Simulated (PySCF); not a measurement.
# C6H8OSe: a tour of settings, part 2 of 2

PySCF 2.14.0. Atoms count from 0. Earlier steps stand in the parts before.

## 5. Ultraviolet spectrum: TPSS/3-21G

Job settings and geometry (Å):

```
{"job": {"kind": "uv", "xc": "TPSS", "basis": "3-21G", "nstates": 1, "ntriplets": 2, "tda": false, "scf": {"guess": "1e", "diis": false, "max_cycle": 80}}, "charge": 0, "multiplicity": 1}
O     -1.051309     1.998668     0.964918
C     -1.045161     1.404358    -0.072655
C     -0.984164    -0.097246    -0.209808
C      0.159113    -0.475434    -1.159733
C      1.507331    -0.079104    -0.633854
C      1.832964     0.096113     0.642270
Se     0.706255    -0.112615     2.135495
C     -0.862445    -0.767750     1.147685
H     -1.087607     1.934609    -1.043946
H     -1.930836    -0.408429    -0.673079
H     -0.001378     0.009812    -2.126165
H      0.139069    -1.556656    -1.333002
H      2.272122     0.056648    -1.387417
H      2.832969     0.395074     0.923772
H     -0.767135    -1.850056     1.041870
H     -1.727386    -0.539047     1.772239
```

With the program's defaults for keys left out, this is: TDDFT TPSS/3-21G, vertical, gas phase, core orbitals frozen in the response.

Standard output:

```text
final grid: 134512 points
cycle   1  E = -2454.9345435499  dE =  1.858e+02  |g| = 1.475e+01  |ddm| = 1.115e+02
cycle   2  E = -2567.8144729924  dE = -1.129e+02  |g| = 8.580e+00  |ddm| = 1.248e+02
cycle   3  E = -2258.1861114245  dE =  3.096e+02  |g| = 1.403e+01  |ddm| = 1.167e+02
cycle   4  E = -2529.2863244439  dE = -2.711e+02  |g| = 8.351e+00  |ddm| = 1.221e+02
cycle   5  E = -2245.9391281413  dE =  2.833e+02  |g| = 1.270e+01  |ddm| = 1.442e+02
cycle   6  E = -2528.4864934854  dE = -2.825e+02  |g| = 8.372e+00  |ddm| = 1.448e+02
cycle   7  E = -2245.5536113661  dE =  2.829e+02  |g| = 1.259e+01  |ddm| = 1.462e+02
cycle   8  E = -2528.4767532384  dE = -2.829e+02  |g| = 8.372e+00  |ddm| = 1.462e+02
cycle   9  E = -2245.5486244325  dE =  2.829e+02  |g| = 1.259e+01  |ddm| = 1.463e+02
cycle  10  E = -2528.4768976442  dE = -2.829e+02  |g| = 8.372e+00  |ddm| = 1.463e+02
[... 60 cycles left out ...]
cycle  71  E = -2245.5485005862  dE =  2.829e+02  |g| = 1.259e+01  |ddm| = 1.463e+02
cycle  72  E = -2528.4769119510  dE = -2.829e+02  |g| = 8.372e+00  |ddm| = 1.463e+02
cycle  73  E = -2245.5485005862  dE =  2.829e+02  |g| = 1.259e+01  |ddm| = 1.463e+02
cycle  74  E = -2528.4769119509  dE = -2.829e+02  |g| = 8.372e+00  |ddm| = 1.463e+02
cycle  75  E = -2245.5485005862  dE =  2.829e+02  |g| = 1.259e+01  |ddm| = 1.463e+02
cycle  76  E = -2528.4769119509  dE = -2.829e+02  |g| = 8.372e+00  |ddm| = 1.463e+02
cycle  77  E = -2245.5485005862  dE =  2.829e+02  |g| = 1.259e+01  |ddm| = 1.463e+02
cycle  78  E = -2528.4769119510  dE = -2.829e+02  |g| = 8.372e+00  |ddm| = 1.463e+02
cycle  79  E = -2245.5485005862  dE =  2.829e+02  |g| = 1.259e+01  |ddm| = 1.463e+02
cycle  80  E = -2528.4769119510  dE = -2.829e+02  |g| = 8.372e+00  |ddm| = 1.463e+02
SCF not converged, last energy = -2528.4769119510
```

It took 56 s on 1 thread of AMD EPYC 9R45, shared host.

Why it failed: The SCF swings between two densities 282.93 Eh apart: plain iteration without DIIS overshoots. The remedy is to turn DIIS on. Numbers printed on the way are no properties of the molecule.

## 6. Excited states and response: PBE0/STO-3G

Same as in step 5 but for these lines:

```diff
@@ -1,2 +1,2 @@
-{"job": {"kind": "uv", "xc": "TPSS", "basis": "3-21G", "nstates": 1, "ntriplets": 2, "tda": false, "scf": {"guess": "1e", "diis": false, "max_cycle": 80}}, "charge": 0, "multiplicity": 1}
+{"job": {"kind": "uv", "xc": "PBE0", "basis": "STO-3G", "nstates": 6, "ntriplets": 5, "tda": false, "scf": {"level_shift": 0.3}}, "charge": 0, "multiplicity": 1}
 O     -1.051309     1.998668     0.964918
```

Level: TDDFT PBE0/STO-3G, vertical, gas phase, core orbitals frozen in the response.

Standard output:

```text
final grid: 134512 points
cycle   1  E = -2678.7859876021  dE = -1.509e+00  |g| = 9.057e-01  |ddm| = 5.376e+00
cycle   2  E = -2678.9072552949  dE = -1.213e-01  |g| = 9.494e-01  |ddm| = 2.250e+00
cycle   3  E = -2679.0926021569  dE = -1.853e-01  |g| = 3.407e-01  |ddm| = 6.930e-01
cycle   4  E = -2679.1221344357  dE = -2.953e-02  |g| = 1.275e-01  |ddm| = 2.943e-01
cycle   5  E = -2679.1266010725  dE = -4.467e-03  |g| = 4.077e-02  |ddm| = 1.125e-01
cycle   6  E = -2679.1271478303  dE = -5.468e-04  |g| = 1.152e-02  |ddm| = 4.296e-02
cycle   7  E = -2679.1272101181  dE = -6.229e-05  |g| = 3.382e-03  |ddm| = 1.661e-02
cycle   8  E = -2679.1272190178  dE = -8.900e-06  |g| = 1.590e-03  |ddm| = 7.453e-03
cycle   9  E = -2679.1272209263  dE = -1.908e-06  |g| = 9.272e-04  |ddm| = 3.581e-03
cycle  10  E = -2679.1272214968  dE = -5.704e-07  |g| = 4.709e-04  |ddm| = 1.904e-03
cycle  11  E = -2679.1272216467  dE = -1.499e-07  |g| = 2.391e-04  |ddm| = 1.002e-03
cycle  12  E = -2679.1272216878  dE = -4.112e-08  |g| = 1.331e-04  |ddm| = 5.354e-04
cycle  13  E = -2679.1272216991  dE = -1.127e-08  |g| = 6.772e-05  |ddm| = 2.737e-04
cycle  14  E = -2679.1272217022  dE = -3.103e-09  |g| = 3.389e-05  |ddm| = 1.435e-04
cycle  15  E = -2679.1272217030  dE = -8.358e-10  |g| = 1.838e-05  |ddm| = 7.410e-05
level shift removed, Fock matrix diagonalised once more
converged SCF energy = -2679.1272217030

Static polarisability (au): isotropic 42.537, principal 27.355 44.621 55.634

Singlet excitations
state   eV       nm        f      main configurations
  1   4.1563    298.3   0.00039   H-1->L 0.60, H->L 0.40
  2   5.1744    239.6   0.00233   H->L 0.60, H-1->L 0.39
  3   6.5415    189.5   0.06753   H->L+1 0.66, H->L+2 0.29
  4   6.7236    184.4   0.03657   H->L+2 0.69, H->L+1 0.25
  5   7.4060    167.4   0.04702   H-1->L+1 0.93
  6   7.9969    155.0   0.00095   H-2->L 0.99

Triplet excitations (Tamm-Dancoff, eV): 3.2561 4.4543 5.0290 5.9609 6.2372
```

Wall time 4.5 s (1 thread of AMD EPYC 9R45, shared host).

Frontier orbitals and where they lie:

| orbital | eV | atoms |
| --- | --- | --- |
| HOMO−3 | -6.80 | Se6 46 %, C5 25 %, C4 13 % |
| HOMO−2 | -6.52 | Se6 39 %, C5 29 %, C4 15 % |
| HOMO−1 | -4.59 | O0 66 %, C2 10 %, H8 9 % |
| HOMO | -3.48 | Se6 65 %, C4 18 %, O0 8 % |
| LUMO | 2.61 | C1 52 %, O0 44 % |
| LUMO+1 | 3.76 | C5 46 %, C4 43 %, Se6 5 % |
| LUMO+2 | 4.83 | Se6 50 %, C7 33 %, C5 10 % |

With each of the 6 states as a Gaussian band of 0.4 eV half-width at 1/e, the curve within the window shown has maxima at 239 nm (ε 94), 187 nm (ε 4,100), 169 nm (ε 2,000) L/(mol cm). Beyond the last state computed it falls off for lack of states. The curve at chosen wavelengths:

(nm, ε (L/mol/cm)): (149, 35), (157, 516), (165, 1866), (173, 2011), (181, 3223), (189, 3966), (197, 2215), (205, 628), (213, 111), (221, 42), (229, 69), (237, 93), (245, 86), (252, 62), (260, 34), (268, 18), (276, 13), (284, 14), (292, 16), (300, 16), (308, 14), (316, 11), (324, 8), (332, 5), (340, 3), (348, 2)

Ground-state properties from the same run:

| property | computed |
| --- | --- |
| dipole moment (D) | 2.62 |
| polarisability (Å³) | 6.30 |
| HOMO–LUMO gap (eV) | 6.09 |
| −ε(HOMO) (eV) | 3.48 |

## 7. Side by side: spin-spin couplings

Couplings (Hz), with basis size and wall time:

| run | C5–H13 | C1–H8 | C4–H12 | C7–H14 | C7–H15 | C3–H11 | C3–H10 | functions | time |
| --- | --- | --- | --- | --- | --- | --- | --- | --- | --- |
| HSE06/3-21G in acetonitrile | 125.8 | 123.2 | 119.4 | 114.1 | 109.6 | 107.2 | 105.7 | 101 | 11 s |
| OPBE/def2-SVPD | 200.0 | 187.7 | 184.1 | 162.9 | 158.9 | 147.6 | 145.4 | 248 | 70 s |

## 8. Outcome

The summary covers parts 1 to 2.

| quantity | value |
| --- | --- |
| largest coupling of the table (HSE06/3-21G) | 1J(C,H) C5–H13, 125.8 Hz |
| lowest singlet (PBE0/STO-3G) | 4.16 eV (298 nm), f = 0.000 |
| brightest single state of those computed | state 3, 6.54 eV, f = 0.068 |
| lowest triplet | 3.26 eV |
| range of J(C5,H13), mean over like pairs | 125.8 to 200.0 Hz |
| property runs in this session | 5, of which 2 failed and 1 gave unsound results |

What this shows: A minimal basis gives no usable values, so read them as a test of settings alone. The basis of HSE06/3-21G has no polarisation functions, so its couplings are far from converged. In the run at HSE06/3-21G, the largest coupling of the table is C5–H13, 125.8 Hz, of which the Fermi-contact term gives 124.2 Hz. Couplings across rotatable bonds belong to this one conformer; where others are populated, the observed values are averages. The first singlet state (HOMO−1→LUMO 0.60, HOMO→LUMO 0.40) lies at 4.16 eV and is dark; of the 6 states computed, the strongest absorption comes from state 3 at 6.54 eV. The lowest triplet lies 0.90 eV below the lowest singlet (triplets in Tamm-Dancoff, singlets in full TDDFT). The basis of PBE0/STO-3G has no diffuse functions, so Rydberg states are missing and the high states are unreliable. The coupling C5–H13, as a mean over pairs of its kind, runs from 125.8 Hz (HSE06/3-21G in acetonitrile) to 200.0 Hz (OPBE/def2-SVPD). Spin-orbit coupling is left out, which matters for shieldings and couplings at and beside the heavy atoms. Couplings from bases without tight functions are rough.
